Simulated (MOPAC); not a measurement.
# CH2BBrO3 (SMILES OB1OC(Br)O1) at PM6

What is the adiabatic ionisation energy of CH2BBrO3 at PM6? 

The calculation is run with MOPAC 23.2.5.

7 further runs of the same task are left out: 1 that didn't finish, 6 set aside as unsound or not needed.

### 1 The molecule

CH2BBrO3: 8 atoms, total charge 0, spin state singlet. As SMILES, `OB1OC(Br)O1`. All atoms were displaced at random from a relaxed shape. The run starts from this shape.

Bond lengths: O1–B2 1.335 Å, B2–O3 1.396 Å, O3–C4 1.409 Å, C4–Br5 1.933 Å, B2–O6 1.413 Å, C4–O6 1.366 Å, O1–H7 0.964 Å, C4–H8 1.081 Å. Some angles: O1–B2–O3 130.5°, O1–B2–O6 133.5°, O3–B2–O6 95.9°, B2–O3–C4 82.8°, O3–C4–Br5 112.5°, O3–C4–O6 97.5°, Br5–C4–O6 113.5°, B2–O6–C4 83.7°, B2–O1–H7 114.9°, O3–C4–H8 113.6°.

### 2 A geometry optimisation at PM6

job.mop reads:

```
PM6 CYCLES=300 PRECISE MULLIK EF DISP GNORM=0.02 AUX(PRECISION=9) THREADS=1
CH2BBrO3 optimise

O     -0.797365 +1    -1.866088 +1    -0.595365 +1
B     -0.248388 +1    -0.692116 +1    -0.276805 +1
O      1.033773 +1    -0.194944 +1    -0.519250 +1
C      0.512980 +1     0.955655 +1     0.104624 +1
Br     1.496221 +1     1.445142 +1     1.695176 +1
O     -0.735679 +1     0.467864 +1     0.366060 +1
H     -1.709970 +1    -1.979598 +1    -0.305834 +1
H      0.504161 +1     1.827583 +1    -0.534912 +1
```

Launch:

```
$ mopac job.mop
```

job.out:

```text
MOPAC v23.2.5
PM6 CALCULATION RESULTS
[...]
 *  GNORM      - EXIT WHEN GRADIENT NORM DROPS BELOW 0.020
[...]
           Empirical Formula: C H2 O3 B Br  =     8 atoms
      MOLECULAR POINT GROUP   :   C1
[...]
 CYCLE:     1 TIME:   0.000 TIME LEFT:  2.00D  GRAD.:   170.332 HEAT: -167.2393
[...]
 CYCLE:    33 TIME:   0.000 TIME LEFT:  2.00D  GRAD.:     0.009 HEAT: -176.3683
[...]
     SCF FIELD WAS ACHIEVED
[...]
                              SUM =       -176.36834 KCAL/MOL = FINAL HEAT OF FORMATION
          TOTAL ENERGY            =      -1309.94423 EV
          ELECTRONIC ENERGY       =      -3926.20843 EV
          CORE-CORE REPULSION     =       2616.26419 EV
          COSMO AREA              =        122.92 SQUARE ANGSTROMS
          COSMO VOLUME            =        109.59 CUBIC ANGSTROMS
          GRADIENT NORM           =          0.00930          =       0.00329 PER ATOM
          IONIZATION POTENTIAL    =         11.157922 EV
          HOMO LUMO ENERGIES (EV) =        -11.158 -1.059
          NO. OF FILLED LEVELS    =         17
          MOLECULAR WEIGHT        =        152.7390         POINT GROUP:  C1
[...]
                             CARTESIAN COORDINATES
   1    O       -0.792803884    -1.921984104    -0.522868930
   2    B       -0.277084511    -0.716139043    -0.288115974
   3    O        1.024895518    -0.159455465    -0.590051091
   4    C        0.543760720     1.041008496     0.064942527
   5   Br        1.508825022     1.413202530     1.742831743
   6    O       -0.784409746     0.520398302     0.301335382
   7    H       -1.676167188    -2.139002041    -0.252890456
   8    H        0.557207745     1.927396936    -0.587022598
           Empirical Formula: C H2 O3 B Br  =     8 atoms
      MOLECULAR POINT GROUP   :   C1
[...]
              NET ATOMIC CHARGES AND DIPOLE CONTRIBUTIONS
  ATOM NO.   TYPE          CHARGE      No. of ELECS.   s-Pop       p-Pop       d-Pop
    1          O          -0.481137        6.4811     1.67776     4.80337
    2          B           0.641660        2.3583     0.82543     1.53291
    3          O          -0.450759        6.4508     1.84437     4.60638
    4          C           0.391277        3.6087     1.12646     2.48226
    5         Br          -0.139847        7.1398     1.99079     5.14174     0.00732
    6          O          -0.496694        6.4967     1.84696     4.64973
    7          H           0.363267        0.6367     0.63673
    8          H           0.172233        0.8278     0.82777
 DIPOLE           X         Y         Z       TOTAL
 POINT-CHG.    -1.825     0.208    -1.097     2.139
 HYBRID        -0.242    -0.445     0.462     0.686
 SUM           -2.066    -0.237    -0.635     2.175
[...]
 * JOB ENDED NORMALLY *
[...]
```

Run time: 0.1 s. Hardware: 1 thread of Intel Xeon 6975P-C (Granite Rapids), shared host.

The path in brief:

```csv
step,energy from the first frame kept (eV),largest force (eV/Å)
0,0.0000,4.1146
2,-0.2861,2.1523
4,-0.3572,0.9775
6,-0.3830,0.2180
8,-0.3874,0.1001
10,-0.3895,0.0856
12,-0.3921,0.0767
14,-0.3941,0.0357
16,-0.3947,0.0352
18,-0.3953,0.0365
20,-0.3956,0.0202
22,-0.3957,0.0183
24,-0.3958,0.0152
26,-0.3959,0.0064
28,-0.3959,0.0025
30,-0.3959,0.0014
32,-0.3959,0.0002
```

After the run. Bond lengths: O1–B2 1.332 Å, B2–O3 1.448 Å, O3–C4 1.450 Å, C4–Br5 1.971 Å, B2–O6 1.461 Å, C4–O6 1.446 Å, O1–H7 0.949 Å, C4–H8 1.100 Å. Some angles: O1–B2–O3 131.2°, O1–B2–O6 134.7°, O3–B2–O6 94.1°, B2–O3–C4 85.7°, O3–C4–Br5 112.2°, O3–C4–O6 94.6°, Br5–C4–O6 112.2°, B2–O6–C4 85.4°, B2–O1–H7 121.1°, O3–C4–H8 113.3°.

### 3 The doublet cation: a geometry optimisation at PM6

input.mop reads:

```
PM6 CHARGE=1 UHF DOUBLET CYCLES=300 GNORM=0.05 DISP AUX(PRECISION=6) THREADS=1
PM6 optimise

O -0.792804 1 -1.921984 1 -0.522869 1
B -0.277085 1 -0.716139 1 -0.288116 1
O 1.024896 1 -0.159455 1 -0.590051 1
C 0.543761 1 1.041008 1 0.064943 1
Br 1.508825 1 1.413203 1 1.742832 1
O -0.784410 1 0.520398 1 0.301335 1
H -1.676167 1 -2.139002 1 -0.252890 1
H 0.557208 1 1.927397 1 -0.587023 1
```

Launch:

```
$ mopac input.mop
```

input.out, shortened:

```text
MOPAC v23.2.5
PM6 CALCULATION RESULTS
[...]
 *  GNORM      - EXIT WHEN GRADIENT NORM DROPS BELOW 0.050
[...]
           Empirical Formula: C H2 O3 B Br  =     8 atoms
      MOLECULAR POINT GROUP   :   C1
[...]
 CYCLE:     1 TIME:   0.008 TIME LEFT:  2.00D  GRAD.:   115.615 HEAT:  68.06887
[...]
 CYCLE:    92 TIME:   0.000 TIME LEFT:  2.00D  GRAD.:     0.045 HEAT:  47.47469
[...]
     SCF FIELD WAS ACHIEVED
[...]
                              SUM =         47.47469 KCAL/MOL = FINAL HEAT OF FORMATION
          TOTAL ENERGY            =      -1300.23748 EV
          ELECTRONIC ENERGY       =      -3849.16041 EV
          CORE-CORE REPULSION     =       2548.92293 EV
          COSMO AREA              =        129.56 SQUARE ANGSTROMS
          COSMO VOLUME            =        117.14 CUBIC ANGSTROMS
          GRADIENT NORM           =          0.04535          =       0.01603 PER ATOM
          IONIZATION POTENTIAL    =         15.273322 EV
          ALPHA SOMO LUMO (EV)    =        -15.824 -6.593
          BETA  SOMO LUMO (EV)    =        -15.273 -7.357
          NO. OF ALPHA ELECTRONS  =         17
          NO. OF BETA  ELECTRONS  =         16
          MOLECULAR WEIGHT        =        152.7390         POINT GROUP:  Cs
[...]
                             CARTESIAN COORDINATES
[...]
              NET ATOMIC CHARGES AND DIPOLE CONTRIBUTIONS
  ATOM NO.   TYPE          CHARGE      No. of ELECS.   s-Pop       p-Pop       d-Pop
    1          O          -0.438014        6.4380     1.48054     4.95747
    2          B           0.861765        2.1382     0.78230     1.35594
    3          O          -0.338969        6.3390     1.85182     4.48715
    4          C           0.531167        3.4688     1.17050     2.29833
    5         Br           0.033177        6.9668     1.99938     4.96526     0.00218
    6          O          -0.338645        6.3386     1.85175     4.48689
    7          H           0.424284        0.5757     0.57572
    8          H           0.265234        0.7348     0.73477
 DIPOLE           X         Y         Z       TOTAL
 POINT-CHG.    -3.761    -2.720    -5.695     7.348
 HYBRID        -0.189    -0.743     0.272     0.813
 SUM           -3.950    -3.463    -5.424     7.550
[...]
                    (S**2)  =    0.751171
[...]
 * JOB ENDED NORMALLY *
[...]
```

It took 0.3 s on 1 thread of Intel Xeon 6975P-C (Granite Rapids), shared host.

Step by step:

```csv
step,energy from the first frame kept (eV),largest force (eV/Å)
0,0.0000,3.2414
4,-0.5374,1.3074
8,-0.7197,0.3409
12,-0.7799,0.2350
16,-0.7985,0.1482
20,-0.8114,0.0990
24,-0.8180,0.1085
28,-0.8228,0.0805
32,-0.8246,0.0188
36,-0.8247,0.0241
40,-0.8257,0.0478
44,-0.8274,0.0107
48,-0.8315,0.0071
52,-0.8434,0.0148
56,-0.8611,0.0329
60,-0.8752,0.0453
64,-0.8820,0.0486
68,-0.8845,0.0501
72,-0.8881,0.0807
76,-0.8921,0.1818
80,-0.8929,0.0360
84,-0.8930,0.0212
88,-0.8930,0.0117
91,-0.8930,0.0014
```

After the run. Bond lengths: O1–B2 1.243 Å, B2–O3 1.559 Å, O3–C4 1.326 Å, B2–O6 1.559 Å, C4–O6 1.326 Å, O1–H7 0.893 Å, C4–H8 1.096 Å. Angles: O1–B2–O3 138.0°, O1–B2–O6 137.8°, O3–B2–O6 84.3°, B2–O3–C4 85.8°, O3–C4–O6 104.1°, B2–O6–C4 85.8°, B2–O1–H7 179.5°, O3–C4–H8 127.9°, O6–C4–H8 127.9°. A long bond or contact: C4–Br5 2.860 Å.

### 4 Results

At PM6:

| quantity | value |
| --- | --- |
| run 1, PM6: total energy at the end | -48.13956 Eh |
| run 1, PM6: dipole moment | 2.17 D |
| run 1, PM6: HOMO energy | -11.16 eV |
| run 1, PM6: LUMO energy | -1.06 eV |
| run 1, PM6: HOMO–LUMO gap | 10.10 eV |
| run 1, PM6: heat of formation | -176.4 kcal/mol |
| doublet cation: total energy at the end | -47.78285 Eh |
| doublet cation: HOMO energy (over α and β) | -15.27 eV |
| doublet cation: LUMO energy (over α and β) | -7.36 eV |
| doublet cation: heat of formation | 47.5 kcal/mol |
| doublet cation: ⟨S²⟩ | 0.751 |
| adiabatic ionisation energy (to the doublet cation, no zero-point term) | 9.707 eV |

What this shows: The adiabatic ionisation energy (to the doublet cation, no zero-point term) is 9.71 eV (937 kJ/mol). The second species lost a bond as it relaxed, so this leads to another structure. The optimisation (run 1, PM6) took 32 steps and changed the energy by -0.396 eV. The optimisation (doublet cation) took 91 steps and changed the energy by -0.893 eV.
